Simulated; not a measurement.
# CAM-B3LYP/cc-pVDZ run of C4H7NO (2-methyloxazoline)

Aim: the electronic atomisation energy of C4H7NO (2-methyloxazoline) at CAM-B3LYP/cc-pVDZ, from 5 runs. 

The calculation is run with an electronic-structure code.

65 further runs of the same task are left out: 65 set aside as unsound or not needed. Runs told in other sessions of the task aren't counted.

## Step 1: The system as given

The species is C4H7NO (13 atoms), meant as a singlet with charge 0. SMILES: `CC1=NCCO1`. The coordinates come from a PBE0-D4/def2-TZVP relaxation.

Bond lengths: C1–C2 1.480 Å, C2–N3 1.265 Å, N3–C4 1.458 Å, C4–C5 1.539 Å, C2–O6 1.357 Å, C5–O6 1.435 Å, C1–H7 1.087 Å, C1–H8 1.092 Å, C1–H9 1.092 Å, C4–H10 1.093 Å, C4–H11 1.093 Å, C5–H12 1.092 Å, C5–H13 1.092 Å. Some angles: C1–C2–N3 126.6°, C1–C2–O6 114.9°, N3–C2–O6 118.5°, C2–N3–C4 106.8°, N3–C4–C5 104.8°, C4–C5–O6 103.8°, C2–O6–C5 106.1°, C2–C1–H7 109.6°, C2–C1–H8 110.1°, C2–C1–H9 110.1°.

## Step 2: The energy at CAM-B3LYP/cc-pVDZ

File input.yaml:

```yaml
crystal:
  periodic: [false, false, false]
  atoms:
    - {symbol: C, position_ang: [-1.359820, -0.816450, 1.439010]}
    - {symbol: C, position_ang: [-0.377510, -0.344290, 0.437550]}
    - {symbol: "N", position_ang: [0.524080, -1.035830, -0.117470]}
    - {symbol: C, position_ang: [1.239190, -0.145560, -1.023300]}
    - {symbol: C, position_ang: [0.543370, 1.217660, -0.863660]}
    - {symbol: O, position_ang: [-0.484280, 0.966720, 0.105630]}
    - {symbol: H, position_ang: [-1.197090, -1.872220, 1.640680]}
    - {symbol: H, position_ang: [-2.375960, -0.662720, 1.069020]}
    - {symbol: H, position_ang: [-1.258220, -0.243200, 2.363190]}
    - {symbol: H, position_ang: [2.297590, -0.110470, -0.751630]}
    - {symbol: H, position_ang: [1.180300, -0.529250, -2.045330]}
    - {symbol: H, position_ang: [0.070050, 1.576310, -1.779680]}
    - {symbol: H, position_ang: [1.198290, 1.999320, -0.474030]}
basis:
  gaussian:
    orbitals: cc-pVDZ
hamiltonian:
  xc: {name: CAM-B3LYP}
accuracy: high
output: {orbitals: {seedname: orbitals}}
```

Started as:

```bash
$ dft run input.yaml --threads 1 --pin off --max-ram 3480MiB --events-out events.jsonl --progress --plain --runs-dir runs
```

The program printed:

```text
Warning: RAYON_NUM_THREADS=1 ignored (pool sized by the plan → 1); use --threads N
Functional definition: CAM-B3LYP
  name "CAM-B3LYP"
  parameter alpha = 0.19
  parameter beta = 0.46
  parameter omega = 0.33/bohr
  parameter ac = 0.81
  exchange = (1 - alpha - beta)*b88_x + beta*b88_x_sr(omega) + alpha*exact_x + beta*exact_x_lr(omega)
  correlation = (1 - ac)*vwn5_c + ac*lyp_c
2940 factors; integrals over basis functions are off by at most 3.4e-9 eV
501 factors; integrals over basis functions are off by at most 2.3e-9 eV
mean field evaluation 1: about -7790.0805 eV, gradient 4.8e1 eV
mean field evaluation 2: about -7790.6420 eV, gradient 4.7e1 eV
mean field evaluation 4: about -7795.0840 eV, gradient 2.7e0 eV
mean field evaluation 8: about -7795.3816 eV, gradient 2.3e-1 eV
mean field evaluation 16: about -7795.3817 eV, gradient 1.4e-4 eV
mean field -7795.38168155 eV, -286.4749928975 hartree, gradient 4.2e-8 eV, S^2 0.000000; 0 other end points of the search recorded, 0 dependent functions left out
reference -7795.38170349 eV, -286.4749937039 hartree; 23, 23 occupied and 96, 96 virtual orbitals, 2940 factors
Total energy: -7795.38170349 eV, -286.4749937039 hartree
```

It took 15 s on 1 thread of Arm Neoverse V2, shared host; peak memory 0.57 GiB.

## Step 3: The C atom

File in.yaml:

```yaml
crystal:
  periodic: [false, false, false]
  atoms:
    - symbol: C
      position_ang: [0.000000, 0.000000, 0.000000]
basis:
  gaussian:
    orbitals: cc-pVDZ
magnetization:
  spin_polarized: true
  initial_magnetization: 2
hamiltonian:
  xc: {name: CAM-B3LYP}
accuracy: high
```

Run the same way, it converges to -37.82936 Eh (log not shown).

## Step 4: The H atom, same level

File in.yaml:

```yaml
basis:
  gaussian:
    orbitals: cc-pVDZ
crystal:
  periodic: [false, false, false]
  atoms:
    - {symbol: H, position_ang: [0.000000, 0.000000, 0.000000]}
magnetization:
  spin_polarized: true
  initial_magnetization: 1
hamiltonian:
  xc: {name: CAM-B3LYP}
accuracy: high
```

Started as:

```bash
$ dft run in.yaml --threads 1 --pin off --max-ram 3480MiB --events-out events.jsonl --progress --plain --runs-dir runs
```

The program printed (excerpt; [...] marks lines left out):

```text
Warning: RAYON_NUM_THREADS=1 ignored (pool sized by the plan → 1); use --threads N
[... 8 set-up lines as earlier in the session ...]
15 factors; integrals over basis functions are off by at most 4.6e-8 eV
15 factors; integrals over basis functions are off by at most 8.5e-10 eV
mean field evaluation 1: about -13.5409 eV, gradient 7.1e-1 eV
mean field evaluation 2: about -13.5416 eV, gradient 7.3e-1 eV
mean field evaluation 4: about -13.5484 eV, gradient 6.8e-5 eV
mean field evaluation 8: about -13.5484 eV, gradient 4.1e-10 eV
mean field -13.54838089 eV, -0.4978938142 hartree, gradient 3.6e-10 eV, S^2 0.750000; 0 other end points of the search recorded, 0 dependent functions left out
reference -13.54839015 eV, -0.4978941546 hartree; 1, 0 occupied and 4, 5 virtual orbitals, 15 factors
Total energy: -13.54839015 eV, -0.4978941546 hartree
```

Wall time 0.16 s (1 thread of Arm Neoverse V2, shared host).

## Step 5: The N atom

File input.yaml:

```yaml
crystal:
  periodic: [false, false, false]
  atoms:
    - {symbol: N, position_ang: [0.000000, 0.000000, 0.000000]}
basis:
  gaussian:
    orbitals: cc-pVDZ
magnetization:
  spin_polarized: true
  initial_magnetization: 3
hamiltonian:
  xc: {name: CAM-B3LYP}
accuracy: high
```

Started as:

```bash
$ dft run input.yaml --threads 1 --pin off --max-ram 3480MiB --events-out events.jsonl --progress --plain --runs-dir runs
```

The program printed (excerpt; [...] marks lines left out):

```text
Warning: RAYON_NUM_THREADS=1 ignored (pool sized by the plan → 1); use --threads N
[... 8 set-up lines as earlier in the session ...]
96 factors; integrals over basis functions are off by at most 1.2e-9 eV
60 factors; integrals over basis functions are off by at most 3.9e-10 eV
mean field evaluation 1: about -1484.7983 eV, gradient 3.6e0 eV
mean field evaluation 2: about -1484.8484 eV, gradient 1.3e0 eV
mean field evaluation 4: about -1484.8563 eV, gradient 1.1e-1 eV
mean field evaluation 8: about -1484.8563 eV, gradient 1.1e-5 eV
mean field -1484.85632811 eV, -54.5674635864 hartree, gradient 3.1e-8 eV, S^2 3.751793; 0 other end points of the search recorded, 0 dependent functions left out
reference -1484.85633687 eV, -54.5674639082 hartree; 5, 2 occupied and 9, 12 virtual orbitals, 96 factors
Total energy: -1484.85633687 eV, -54.5674639082 hartree
```

Run time: 0.38 s. Hardware: 1 thread of Arm Neoverse V2, shared host.

## Step 6: The O atom, same level

File input.yaml:

```yaml
crystal:
  periodic: [false, false, false]
  atoms:
    - {symbol: O, position_ang: [0.000000, 0.000000, 0.000000]}
basis:
  gaussian:
    orbitals: cc-pVDZ
total_charge: 0
magnetization:
  spin_polarized: true
  initial_magnetization: 2
hamiltonian:
  xc: {name: CAM-B3LYP}
accuracy: high
```

Run the same way, it converges to -75.04490 Eh (log not shown).

## Step 7: What came out

At CAM-B3LYP/cc-pVDZ:

| quantity | value |
| --- | --- |
| molecule: total energy | -286.47499 Eh |
| molecule: HOMO energy | -8.15 eV |
| molecule: LUMO energy | 2.30 eV |
| molecule: HOMO–LUMO gap | 10.44 eV |
| C atom: total energy | -37.82936 Eh |
| C atom: ⟨S²⟩ | 2.002 |
| H atom: total energy | -0.49789 Eh |
| H atom: ⟨S²⟩ | 0.750 |
| N atom: total energy | -54.56746 Eh |
| N atom: ⟨S²⟩ | 3.752 |
| O atom: total energy | -75.04490 Eh |
| O atom: ⟨S²⟩ | 2.002 |
| electronic atomisation energy | 56.053 eV |

Taking the molecule apart into free atoms costs 56.05 eV (5408 kJ/mol), before zero-point energy and without spin-orbit coupling.
